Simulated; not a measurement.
# Zr2N: from a guess to a relaxed structure, part 2 of 2

Aim: relax a trial structure of Zr2N and see where it ends.

DFT PBE, scalar-relativistic, plane waves, PAW. Earlier steps stand in the parts before.

**4. Spin check on a coarse mesh**

Contents of input.yaml:

```yaml
crystal:
  lattice:
    - [-1.5879075945, 2.7311052393, 3.0390257499]
    - [1.5879075945, -2.7311052393, 3.0390257499]
    - [1.5879075945, 2.7311052393, -3.0390257499]
  atoms:
    - { symbol: Zr, position: [0.2429490582, 0.2429490582, 0.0], spin: 1.0 }
    - { symbol: Zr, position: [0.7570509418, 0.7570509418, 0.0], spin: 1.0 }
    - { symbol: "N", position: [0.0, 0.5, 0.5] }
basis:
  ecutwfc: 420
kpoints:
  mp_grid: { grid: [6, 6, 6] }
hamiltonian:
  xc: pbe
scf:
  occupations: { method: gaussian, width: 0.1 }
  lower_state_search: "off"
output:
  forces: true
  stress: true
  eigenvalues: true
  populations: true
magnetization:
  spin_polarized: true
```

Run with:

```sh
$ dft run input.yaml --threads 1 --pin off --max-ram 2560MiB --backend cpu --events-out ev --progress --plain --runs-dir out
```

Log (excerpt; [...] marks lines left out):

```text
[...]
SCF converged after 16 iterations
Magnetization: 0.0000 μB (14.5000 up, 14.5000 down)
Absolute magnetization: 0.0000 μB (∫|ρ↑−ρ↓|, with the PAW one-centre terms)
Spin contamination: 0.0000 ħ² per cell (⟨S²⟩ above its minimum at these occupations)
[...]
  k-point 0 ↑: bands = ["-35.2058", "-34.9957", "-13.7382", "-13.5599", "-12.8968", "-12.8883", "-12.8414", "-12.8232", "-0.7741", "8.3634", "8.4559", "9.2539", "10.5987", "11.9886", "14.4181", "15.1462", "15.6573", "16.7511", "18.0427", "18.1263"]
[...]
--- Löwdin populations: 3 sites ---
  site symbol       q [e]    m [muB]
     0     Zr     11.6195     0.0000
     1     Zr     11.6195     0.0000
     2      N      5.5926     0.0000
  spilling = 0.005804 (of n_electrons = 29.000000)
```

Wall time 4.1 s (1 thread of AMD EPYC 9R45 (Zen 5), shared host); peak memory 0.41 GiB.

Site by site:

```
atom  Löwdin electrons
 Zr1             11.62
 Zr2             11.62
  N3              5.59
```

The Löwdin counts miss 0.17 of the 29 electrons, which the atomic orbitals do not span, so they are no charges.

The same cell is solved with trial moments on Zr. The largest site moment that stays is 0.00 μB and the cell's total 0.00 μB. The workflow keeps spin only above 0.25 μB on a site, so the next run goes without spin.

**5. Relaxation on the finer mesh**

The end of the coarse run is made exact in the group found at a tolerance of 0.06 Å and reduced to its primitive cell.

Contents of input.yaml:

```yaml
crystal:
  lattice:
    - [-1.5879075945, 2.7311052393, 3.0390257499]
    - [1.5879075945, -2.7311052393, 3.0390257499]
    - [1.5879075945, 2.7311052393, -3.0390257499]
  atoms:
    - { symbol: Zr, position: [0.2429490582, 0.2429490582, 0.0] }
    - { symbol: Zr, position: [0.7570509418, 0.7570509418, 0.0] }
    - { symbol: "N", position: [0.0, 0.5, 0.5] }
basis:
  ecutwfc: 420
kpoints:
  mp_grid: { grid: [16, 16, 16] }
hamiltonian:
  xc: pbe
scf:
  occupations: { method: gaussian, width: 0.1 }
output:
  forces: true
  stress: true
  eigenvalues: true
relax:
  adjacent_minimum: "off"
  f_tol: 0.01
  max_steps: 80
  cell: { stress_tol: 0.05 }
```

Run with:

```sh
$ dft run input.yaml --threads 1 --pin off --max-ram 2560MiB --backend cpu --events-out ev --progress --plain --runs-dir out
```

Log:

```text
Warning: RAYON_NUM_THREADS=1 ignored (pool sized by the plan → 1); use --threads N
[... 9 set-up lines as earlier in the session ...]
Crystal: 3 atoms, lattice volume = 52.718 Å³
Basis set: ecut = 420 eV, 1043 PW (Γ), exchange–correlation on 60×60×60 points (8 copies of the dense FFT grid, shifted against one another)
Bands: 19, of which v1, the nominal top of the filled ones, is band 15 counted from 1 (14 counted from 0)
[... 1 set-up line as earlier in the session ...]
Space group: Immm (ITA 71), of the structure as read, at distance tolerance 3.7e-5 Å
k-points: 621 of 4096
[... 8 set-up lines as earlier in the session ...]
SCF iter   1: F=—  HF=-8753.265235 eV  |F-HF|=—  |Δ(HF+E_count)|=         —  Δρ=8.00e-3  dr2=3.65e-2  ethr=1.77e-3  ⟨swp⟩=4.6  Hψ=47487  notcnv=0
preconditioner: auto → Kerker (q_TF=auto, 2.470 Å⁻¹)  [metal: Δε(μ)=0.006 eV  Ē_g=6.602 eV  σ=0.100 eV  W_gap=0.03  n_scr=16 (ndim 8)  ℏωp=18.4 eV  f_vac=0.000  D(μ)=2.02/eV (n_scr^D=16)]
SCF iter   2: F=—  HF=-8753.261782 eV  |F-HF|=—  |Δ(HF+E_count)|=   3.45e-3  Δρ=4.62e-3  dr2=9.29e-3  ethr=1.26e-4  ⟨swp⟩=1.2  Hψ=16950  notcnv=0
SCF iter   3: F=—  HF=-8753.261406 eV  |F-HF|=—  |Δ(HF+E_count)|=   3.76e-4  Δρ=2.13e-3  dr2=3.59e-3  ethr=3.20e-5  ⟨swp⟩=2.0  Hψ=12889  notcnv=0
SCF iter   4: F=—  HF=-8753.260956 eV  |F-HF|=—  |Δ(HF+E_count)|=   4.50e-4  Δρ=5.05e-4  dr2=9.89e-5  ethr=1.24e-5  ⟨swp⟩=2.1  Hψ=14383  notcnv=0
SCF iter   5: F=—  HF=-8753.260972 eV  |F-HF|=—  |Δ(HF+E_count)|=   1.62e-5  Δρ=7.09e-5  dr2=2.31e-6  ethr=3.41e-7  ⟨swp⟩=2.5  Hψ=17816  notcnv=0
SCF iter   6: F=—  HF=-8753.260973 eV  |F-HF|=—  |Δ(HF+E_count)|=   2.70e-7  Δρ=1.91e-5  dr2=1.33e-7  ethr=7.96e-9  ⟨swp⟩=2.7  Hψ=20301  notcnv=0
SCF iter   7: F=-8753.260973 eV  HF=-8753.260973 eV  |F-HF|=2.56e-10  |Δ(HF+E_count)|=   5.44e-8  Δρ=2.96e-6  dr2=3.49e-9  ethr=3.45e-10  ⟨swp⟩=4.5  Hψ=38127  notcnv=0
the search or the solves at the SCF's close seem to have found levels that the self-consistency loop had missed (the run counts 1). By its estimate they hold under 1e-12 electrons; where the run keeps them, the occupations were computed again with them
SCF 1 converged in 7 iterations: F = -8753.260973 eV  dr2 = 3.49e-9
relax step   1: F+E_penalty+E_count = -8753.26097271 eV  Δ(F+E_penalty+E_count) = +0.000e0 eV  max|allowed force component| = 7.525e-2 eV/Å  Δτ_max = 0.0000 Å  P = +0.202 GPa  Ω = 52.718 Å³  (7 SCF iters, dr2 threshold 1.00e-7 eV, accepted)
Crystal: 3 atoms, lattice volume = 53.989 Å³
Basis set: ecut = 420 eV, 1071 PW (Γ), exchange–correlation on 60×60×60 points (8 copies of the dense FFT grid, shifted against one another)
[... 2 set-up lines as earlier in the session ...]
iter 1 solved again at ethr=4.67e-5 eV; its pass at ethr=3.10e-3 eV (dr2=1.35e-2 eV) is discarded
SCF iter   1: F=—  HF=-8753.253314 eV  |F-HF|=—  |Δ(HF+E_count)|=         —  Δρ=4.23e-3  dr2=1.35e-2  ethr=4.67e-5  ⟨swp⟩=1.0  Hψ=71644  notcnv=0
preconditioner: auto → Kerker (q_TF=auto, 2.460 Å⁻¹)  [metal: Δε(μ)=0.002 eV  Ē_g=6.523 eV  σ=0.100 eV  W_gap=0.01  n_scr=16 (ndim 8)  ℏωp=18.2 eV  f_vac=0.000  D(μ)=2.06/eV (n_scr^D=16)]
SCF iter   2: F=—  HF=-8753.251086 eV  |F-HF|=—  |Δ(HF+E_count)|=   2.23e-3  Δρ=1.97e-3  dr2=2.53e-3  ethr=4.64e-5  ⟨swp⟩=2.0  Hψ=13601  notcnv=0
SCF iter   3: F=—  HF=-8753.250581 eV  |F-HF|=—  |Δ(HF+E_count)|=   5.05e-4  Δρ=8.44e-4  dr2=7.93e-4  ethr=8.73e-6  ⟨swp⟩=2.0  Hψ=14566  notcnv=0
SCF iter   4: F=—  HF=-8753.250392 eV  |F-HF|=—  |Δ(HF+E_count)|=   1.89e-4  Δρ=1.93e-4  dr2=1.85e-5  ethr=2.74e-6  ⟨swp⟩=2.0  Hψ=14879  notcnv=0
SCF iter   5: F=—  HF=-8753.250412 eV  |F-HF|=—  |Δ(HF+E_count)|=   1.97e-5  Δρ=3.03e-5  dr2=4.86e-7  ethr=6.39e-8  ⟨swp⟩=2.9  Hψ=20473  notcnv=0
SCF iter   6: F=-8753.250412 eV  HF=-8753.250412 eV  |F-HF|=1.48e-8  |Δ(HF+E_count)|=   4.55e-8  Δρ=7.27e-6  dr2=3.13e-8  ethr=1.03e-9  ⟨swp⟩=5.0  Hψ=47612  notcnv=0
SCF 2 converged in 6 iterations: F = -8753.250412 eV  dr2 = 3.13e-8
relax step   2: F+E_penalty+E_count = -8753.25041204 eV  Δ(F+E_penalty+E_count) = +1.056e-2 eV  max|allowed force component| = 3.396e-1 eV/Å  Δτ_max = 0.0272 Å  P = -0.950 GPa  Ω = 53.989 Å³  energy of the carried Pulay correction = -1.446e-3 eV  (6 SCF iters, dr2 threshold 3.00e-7 eV, rejected (line search))
Crystal: 3 atoms, lattice volume = 53.078 Å³
Basis set: ecut = 420 eV, 1051 PW (Γ), exchange–correlation on 60×60×60 points (8 copies of the dense FFT grid, shifted against one another)
iter 1 solved again at ethr=2.68e-5 eV; its pass at ethr=3.10e-3 eV (dr2=7.78e-3 eV) is discarded
SCF iter   1: F=—  HF=-8753.263467 eV  |F-HF|=—  |Δ(HF+E_count)|=         —  Δρ=3.23e-3  dr2=7.93e-3  ethr=2.68e-5  ⟨swp⟩=1.1  Hψ=71358  notcnv=0
preconditioner: auto → Kerker (q_TF=auto, 2.467 Å⁻¹)  [metal: Δε(μ)=0.002 eV  Ē_g=6.504 eV  σ=0.100 eV  W_gap=0.01  n_scr=16 (ndim 8)  ℏωp=18.4 eV  f_vac=0.000  D(μ)=2.02/eV (n_scr^D=16)]
SCF iter   2: F=—  HF=-8753.262141 eV  |F-HF|=—  |Δ(HF+E_count)|=   1.33e-3  Δρ=1.53e-3  dr2=1.61e-3  ethr=2.68e-5  ⟨swp⟩=2.0  Hψ=13531  notcnv=0
SCF iter   3: F=—  HF=-8753.261798 eV  |F-HF|=—  |Δ(HF+E_count)|=   3.43e-4  Δρ=6.41e-4  dr2=4.79e-4  ethr=5.54e-6  ⟨swp⟩=2.2  Hψ=15007  notcnv=0
SCF iter   4: F=—  HF=-8753.261682 eV  |F-HF|=—  |Δ(HF+E_count)|=   1.16e-4  Δρ=1.55e-4  dr2=1.18e-5  ethr=1.65e-6  ⟨swp⟩=2.0  Hψ=14872  notcnv=0
SCF iter   5: F=—  HF=-8753.261700 eV  |F-HF|=—  |Δ(HF+E_count)|=   1.79e-5  Δρ=2.29e-5  dr2=2.70e-7  ethr=4.07e-8  ⟨swp⟩=2.9  Hψ=20745  notcnv=0
SCF iter   6: F=—  HF=-8753.261700 eV  |F-HF|=—  |Δ(HF+E_count)|=   1.17e-8  Δρ=5.47e-6  dr2=1.73e-8  ethr=9.32e-10  ⟨swp⟩=2.0  Hψ=14878  notcnv=0
SCF iter   7: F=—  HF=-8753.261700 eV  |F-HF|=—  |Δ(HF+E_count)|=   1.34e-9  Δρ=1.08e-6  dr2=6.75e-10  ethr=5.97e-11  ⟨swp⟩=2.0  Hψ=15226  notcnv=0
SCF iter   8: F=-8753.261700 eV  HF=-8753.261700 eV  |F-HF|=7.28e-12  |Δ(HF+E_count)|=  5.46e-11  Δρ=2.01e-7  dr2=2.18e-11  ethr=1.00e-12  ⟨swp⟩=4.2  Hψ=61361  notcnv=0
the search or the solves at the SCF's close seem to have found levels that the self-consistency loop had missed (the run counts 1). By its estimate they hold under 1e-12 electrons; where the run keeps them, the occupations were computed again with them
SCF 3 converged in 8 iterations: F = -8753.261700 eV  dr2 = 2.18e-11
relax step   3: F+E_penalty+E_count = -8753.26170017 eV  Δ(F+E_penalty+E_count) = -7.275e-4 eV  max|allowed force component| = 9.252e-3 eV/Å  Δτ_max = 0.0058 Å  P = -0.089 GPa  Ω = 53.078 Å³  energy of the carried Pulay correction = -4.133e-4 eV  (8 SCF iters, accepted)
Crystal: 3 atoms, lattice volume = 53.103 Å³
iter 1 solved again at ethr=7.46e-8 eV; its pass at ethr=3.10e-3 eV (dr2=2.16e-5 eV) is discarded
SCF iter   1: F=—  HF=-8753.261768 eV  |F-HF|=—  |Δ(HF+E_count)|=         —  Δρ=1.96e-4  dr2=2.43e-5  ethr=7.46e-8  ⟨swp⟩=2.0  Hψ=69861  notcnv=0
preconditioner: auto → Kerker (q_TF=auto, 2.467 Å⁻¹)  [metal: Δε(μ)=0.003 eV  Ē_g=6.527 eV  σ=0.100 eV  W_gap=0.02  n_scr=16 (ndim 8)  ℏωp=18.4 eV  f_vac=0.000  D(μ)=2.03/eV (n_scr^D=16)]
SCF iter   2: F=—  HF=-8753.261783 eV  |F-HF|=—  |Δ(HF+E_count)|=   1.57e-5  Δρ=9.10e-5  dr2=5.57e-6  ethr=7.46e-8  ⟨swp⟩=2.0  Hψ=14692  notcnv=0
SCF iter   3: F=—  HF=-8753.261782 eV  |F-HF|=—  |Δ(HF+E_count)|=   1.24e-6  Δρ=4.71e-5  dr2=1.73e-6  ethr=1.92e-8  ⟨swp⟩=1.5  Hψ=12940  notcnv=0
SCF iter   4: F=-8753.261781 eV  HF=-8753.261781 eV  |F-HF|=3.28e-8  |Δ(HF+E_count)|=   5.64e-7  Δρ=8.58e-6  dr2=5.71e-8  ethr=1.02e-9  ⟨swp⟩=3.0  Hψ=44365  notcnv=0
SCF 4 converged in 4 iterations: F = -8753.261781 eV  dr2 = 5.71e-8
relax step   4: F+E_penalty+E_count = -8753.26178145 eV  Δ(F+E_penalty+E_count) = -8.127e-5 eV  max|allowed force component| = 7.203e-3 eV/Å  Δτ_max = 0.0001 Å  P = -0.034 GPa  Ω = 53.103 Å³  energy of the carried Pulay correction = -4.421e-4 eV  (4 SCF iters, dr2 threshold 2.97e-7 eV, accepted)
Crystal: 3 atoms, lattice volume = 53.100 Å³
iter 1 solved again at ethr=1.89e-8 eV; its pass at ethr=3.10e-3 eV (dr2=5.49e-6 eV) is discarded
SCF iter   1: F=—  HF=-8753.261781 eV  |F-HF|=—  |Δ(HF+E_count)|=         —  Δρ=8.05e-5  dr2=5.85e-6  ethr=1.89e-8  ⟨swp⟩=2.0  Hψ=69887  notcnv=0
preconditioner: auto → Kerker (q_TF=auto, 2.467 Å⁻¹)  [metal: Δε(μ)=0.002 eV  Ē_g=6.526 eV  σ=0.100 eV  W_gap=0.01  n_scr=16 (ndim 8)  ℏωp=18.4 eV  f_vac=0.000  D(μ)=2.03/eV (n_scr^D=16)]
SCF iter   2: F=—  HF=-8753.261801 eV  |F-HF|=—  |Δ(HF+E_count)|=   1.95e-5  Δρ=4.93e-5  dr2=2.37e-6  ethr=1.89e-8  ⟨swp⟩=1.1  Hψ=11857  notcnv=0
SCF iter   3: F=—  HF=-8753.261800 eV  |F-HF|=—  |Δ(HF+E_count)|=   8.29e-7  Δρ=7.89e-6  dr2=5.48e-8  ethr=8.18e-9  ⟨swp⟩=2.4  Hψ=17243  notcnv=0
SCF iter   4: F=-8753.261800 eV  HF=-8753.261800 eV  |F-HF|=2.64e-9  |Δ(HF+E_count)|=   1.46e-8  Δρ=3.16e-6  dr2=4.40e-9  ethr=1.29e-10  ⟨swp⟩=4.0  Hψ=36123  notcnv=0
SCF 5 converged in 4 iterations: F = -8753.261800 eV  dr2 = 4.40e-9
relax step   5: F+E_penalty+E_count = -8753.26179984 eV  Δ(F+E_penalty+E_count) = -1.839e-5 eV  max|allowed force component| = 1.797e-3 eV/Å  Δτ_max = 0.0004 Å  P = -0.005 GPa  Ω = 53.100 Å³  energy of the carried Pulay correction = -4.384e-4 eV  (4 SCF iters, dr2 threshold 3.74e-8 eV, accepted)
Initial wavefunctions: pseudopotential atomic-orbital guess (no wavefunctions were taken with the density)
iter 1 solved again at ethr=7.92e-8 eV; its pass at ethr=3.10e-3 eV (dr2=2.30e-5 eV) is discarded
SCF iter   1: F=—  HF=-8753.262259 eV  |F-HF|=—  |Δ(HF+E_count)|=         —  Δρ=3.63e-5  dr2=1.12e-7  ethr=7.92e-8  ⟨swp⟩=3.3  Hψ=83642  notcnv=0
SCF iter   2: F=—  HF=-8753.262280 eV  |F-HF|=—  |Δ(HF+E_count)|=   2.09e-5  Δρ=1.81e-5  dr2=2.28e-8  ethr=3.85e-10  ⟨swp⟩=2.0  Hψ=17342  notcnv=0
SCF iter   3: F=—  HF=-8753.262280 eV  |F-HF|=—  |Δ(HF+E_count)|=   1.44e-7  Δρ=8.09e-6  dr2=3.63e-9  ethr=7.87e-11  ⟨swp⟩=2.0  Hψ=14212  notcnv=0
SCF iter   4: F=—  HF=-8753.262280 eV  |F-HF|=—  |Δ(HF+E_count)|=   3.46e-8  Δρ=3.26e-7  dr2=3.06e-11  ethr=1.25e-11  ⟨swp⟩=2.0  Hψ=15885  notcnv=0
SCF iter   5: F=-8753.262280 eV  HF=-8753.262280 eV  |F-HF|=1.82e-12  |Δ(HF+E_count)|=  3.09e-11  Δρ=7.22e-8  dr2=2.42e-12  ethr=1.00e-12  ⟨swp⟩=5.1  Hψ=46303  notcnv=0
SCF 6 converged in 5 iterations: F = -8753.262280 eV  dr2 = 2.42e-12
relax step   6: F+E_penalty+E_count = -8753.26227979 eV  Δ(F+E_penalty+E_count) = -4.800e-4 eV  max|allowed force component| = 1.822e-3 eV/Å  Δτ_max = 0.0000 Å  P = +0.008 GPa  Ω = 53.100 Å³  stress off target by 3.25e-2 GPa  SCF on the basis re-selected at this cell (its energy is not comparable with the rows above)  (5 SCF iters)
basis re-selected at this cell: Δ(F+E_penalty+E_count) = -4.800e-4 eV, ΔP = +0.013 GPa vs the last step (what re-selecting the basis moved, of the pressure what is left beyond the Pulay correction that the steps carried, after the strain that the cell walked since its last selection, with what the two solves' SCF thresholds leave and, on support functions, any second-order correction that the steps lacked; it is no measure of the basis error at this ecutwfc). This SCF's stress stands 3.25e-2 GPa from its target on what of the cell is left free (relax.cell.stress_tol is 5.00e-2 GPa) and its largest allowed force component is 1.82e-3 eV/Å (relax.f_tol is 1.00e-2 eV/Å): within both
SCF converged after 5 iterations
Free energy (F): -8753.262280 eV
Harris-Foulkes:  -8753.262280 eV  (|F-HF|=1.82e-12)
Internal energy: -8753.252107 eV  (E = F + TS)
E sigma→0 (E₀):  -8753.257193 eV
Entropy (-TS):   -0.010173 eV (-3.391 meV/atom)
Fermi energy:    13.674102 eV
--- Per-component energies (eV) ---
  E_band       = -185.495678
  E_kinetic    = 797.472461
  E_local      = -1529.146723  (includes V_loc(G=0)·N_el)
  E_nonlocal   = 205.599175
  E_hartree    = 489.420699
  E_xc         = -383.988795
  E_vxc        = -459.079181  (∫ρ·V_xc dr)
  E_paw        = -6034.791160  (= ΣΔE_a)
  E_vpaw       = -179.182945  (= ΣTr[D̂ρ^β])
  E_aug_tail   = 0.000143  (compensation charges beyond the density's cutoff)
  E_ewald      = -2297.817906
  E_smearing   = -0.010173  (= −TS)
  E_closure    = 0.000000  (closes the sum)
  Σ components = -8753.262280   (vs F -8753.262280, Δ=0.00e0)
--- Forces (eV/Å), atoms counted from 1 ---
  atom   1  Zr     0.00000000     0.00000000    -0.00182222
  atom   2  Zr     0.00000000    -0.00000000     0.00182222
  atom   3  N      0.00000000     0.00000000    -0.00000000
  max |Σ_I F_I| component: 2.17e-19 eV/Å
--- Stress (GPa, compression-positive) ---
       -0.007773      -0.000000       0.000000
       -0.000000       0.032488      -0.000000
        0.000000      -0.000000      -0.001626
  P = ⅓ Tr σ = 0.0077 GPa (0.077 kbar)
--- Band table (eV; the first three rows and the last of 621) ---
  k-point 0: bands = ["-35.3204", "-35.1183", "-13.8492", "-13.6676", "-13.0248", "-12.9962", "-12.9681", "-12.9382", "-0.8879", "8.2691", "8.3390", "9.1550", "10.4584", "11.8947", "14.3864", "14.9853", "15.5393", "16.6081", "17.8944"]
  k-point 1: bands = ["-35.3161", "-35.1181", "-13.8467", "-13.6514", "-13.0321", "-13.0057", "-12.9897", "-12.9641", "-0.8678", "8.2965", "8.4157", "9.0221", "10.6320", "12.0336", "14.1169", "15.0189", "15.8372", "16.2558", "17.2581"]
  k-point 2: bands = ["-35.3037", "-35.1175", "-13.8395", "-13.6074", "-13.0944", "-13.0848", "-12.9982", "-12.9932", "-0.8154", "8.3229", "8.6277", "8.8434", "10.9910", "12.4137", "13.6075", "15.3132", "15.6451", "16.2342", "16.2478"]
  k-point 620: bands = ["-35.2228", "-35.2115", "-14.0271", "-13.7956", "-13.1297", "-12.9257", "-12.8909", "-12.8139", "-0.6102", "8.1400", "9.4910", "9.6940", "11.7213", "12.3177", "13.0747", "15.0476", "15.4707", "15.6913", "17.3375"]
--- Relaxed structure (5 steps of the walk, 4 accepted, 1 SCFs on fresh bases) ---
  F+E_penalty+E_count = -8753.26227979 eV   max|allowed force component| = 1.822e-3 eV/Å   (the final SCF, on the basis selected at the relaxed cell)
  cell:  # Å, volume = 53.0999 Å³
    - [-1.5831070060149954, 2.7466726633825047, 3.0529279725507084]
    - [1.5831070060149954, -2.7466726633825047, 3.0529279725507084]
    - [1.5831070060149954, 2.7466726633825047, -3.0529279725507084]
  atoms:
    - { symbol: Zr, position: [0.24206820944915924, 0.24206820944915924, 0.0] }
    - { symbol: Zr, position: [0.7579317905508407, 0.7579317905508407, 0.0] }
    - { symbol: N, position: [-9.513594260890401e-20, 0.5, 0.5] }
```

It took 82 s on 1 thread of AMD EPYC 9R45 (Zen 5), shared host; peak memory 0.83 GiB.

Step by step:

```csv
step,E - E(step 1) (eV/cell),largest force component (eV/Å),pressure (GPa),volume (Å³)
1,0.0000,0.0753,0.20,52.72
2,0.0106,0.3396,-0.95,53.99
3,-0.0007,0.0093,-0.09,53.08
4,-0.0008,0.0072,-0.03,53.10
5,-0.0008,0.0018,-0.01,53.10
6,-0.0013,0.0018,0.01,53.10
```

Step 1 is the start. Step 6 repeats the geometry before it on a plane-wave basis chosen anew for that cell, so its energy need not be comparable with the rows above. Step 2 was tried and not accepted.

Lengths and angles in the start's conventional setting:

|  | before | after | change |
| --- | --- | --- | --- |
| a (Å) | 3.176 | 3.166 | -0.3 % |
| b (Å) | 5.462 | 5.493 | +0.6 % |
| c (Å) | 6.078 | 6.106 | +0.5 % |
| volume (Å³/atom) | 17.57 | 17.70 | +0.7 % |
| shortest distance (Å) | 2.168 | 2.166 | -0.1 % |
| space group (0.01 Å) | Immm | Immm | same |

The run keeps the 8 symmetry operations of the start, so it could not have lowered the symmetry.

**6. Changing settings: xc r2scan, ecutwfc left out**

Contents of input.yaml:

```yaml
crystal:
  lattice:
    - [-1.583107006, 2.7466726634, 3.0529279726]
    - [1.583107006, -2.7466726634, 3.0529279726]
    - [1.583107006, 2.7466726634, -3.0529279726]
  atoms:
    - { symbol: Zr, position: [0.2420682094, 0.2420682094, 0.0] }
    - { symbol: Zr, position: [0.7579317906, 0.7579317906, 0.0] }
    - { symbol: "N", position: [0.0, 0.5, 0.5] }
kpoints:
  mp_grid: { grid: [16, 16, 16] }
hamiltonian:
  xc: r2scan
scf:
  occupations: { method: gaussian, width: 0.1 }
output:
  forces: true
  eigenvalues: true
  stress: true
```

Run with:

```sh
$ dft run input.yaml --threads 1 --pin off --max-ram 2560MiB --backend cpu --events-out ev --progress --plain --runs-dir out
```

Log (excerpt; [...] marks lines left out):

```text
Warning: RAYON_NUM_THREADS=1 ignored (pool sized by the plan → 1); use --threads N
[...]
[... 1 set-up line as earlier in the session ...]
Pseudopotential: Zr, paw, valence charge 12, recommended cutoff 500 eV (meta_gga), Zr.paw
Pseudopotential: N, paw, valence charge 5, recommended cutoff 500 eV (meta_gga), N.paw
Functional definition: r2SCAN
[...]
Crystal: 3 atoms, lattice volume = 53.100 Å³
[...]
--- Stress (GPa, compression-positive) ---
       -1.493501      -0.000000       0.000000
       -0.000000      -0.805724      -0.000000
        0.000000      -0.000000      -0.679756
  P = ⅓ Tr σ = -0.9930 GPa (-9.930 kbar)
--- Band table (eV; the first three rows and the last of 621) ---
  k-point 0: bands = ["-37.0067", "-36.7906", "-14.8667", "-14.6808", "-14.0039", "-13.9725", "-13.9359", "-13.9142", "-1.8515", "8.1001", "8.1142", "8.9191", "10.3065", "11.9362", "14.5608", "15.1599", "15.7625", "16.8227", "18.1810"]
[...]
```

It took 29 s on 1 thread of AMD EPYC 9R45 (Zen 5), shared host; peak memory 1.1 GiB.

```
    run     ending   energy change  pressure (GPa)  gap (eV)  force (eV/Å)  cycles  time
 step 5  converged               -             0.0      0.00          0.00       -  82 s
variant  converged  not comparable            -1.0      0.00          0.03       8  29 s
```

Total energies don't compare across a change of functional; the pressure goes from 0.0 to -1.0 GPa and the largest force goes from 0.00 to 0.03 eV/Å. The cutoff changed too.

**7. What came out**

What follows sums up all 2 parts. Changes of volume or cell count from the first structure of part 1.

```
                                                              quantity                                                                      value
                                symmetry at the end (tolerance 0.05 Å)                                                  space group Immm (No. 71)
                                                     conventional cell  a = 3.166 Å, b = 5.493 Å, c = 6.106 Å, α = 90.00°, β = 90.00°, γ = 90.00°
                                                                volume                                                              17.70 Å³/atom
energy over the elements (uncorrected; H, N, O, F and Cl as molecules)                                                              -0.52 eV/atom
                                                       gap on the mesh                                                               none (metal)
```

In words: The space group Immm (No. 71) is kept, and the volume per atom shrinks by 1.8 % from the first guess. A negative formation energy is needed for stability but isn't enough; other structures and compounds were not set against it here. No finished test with a distortion of lower symmetry is shown, so the end may be a saddle point. A spin-polarised run here lost its starting moments, which speaks against magnetism, though one start doesn't rule it out. Other magnetic orders were not searched.
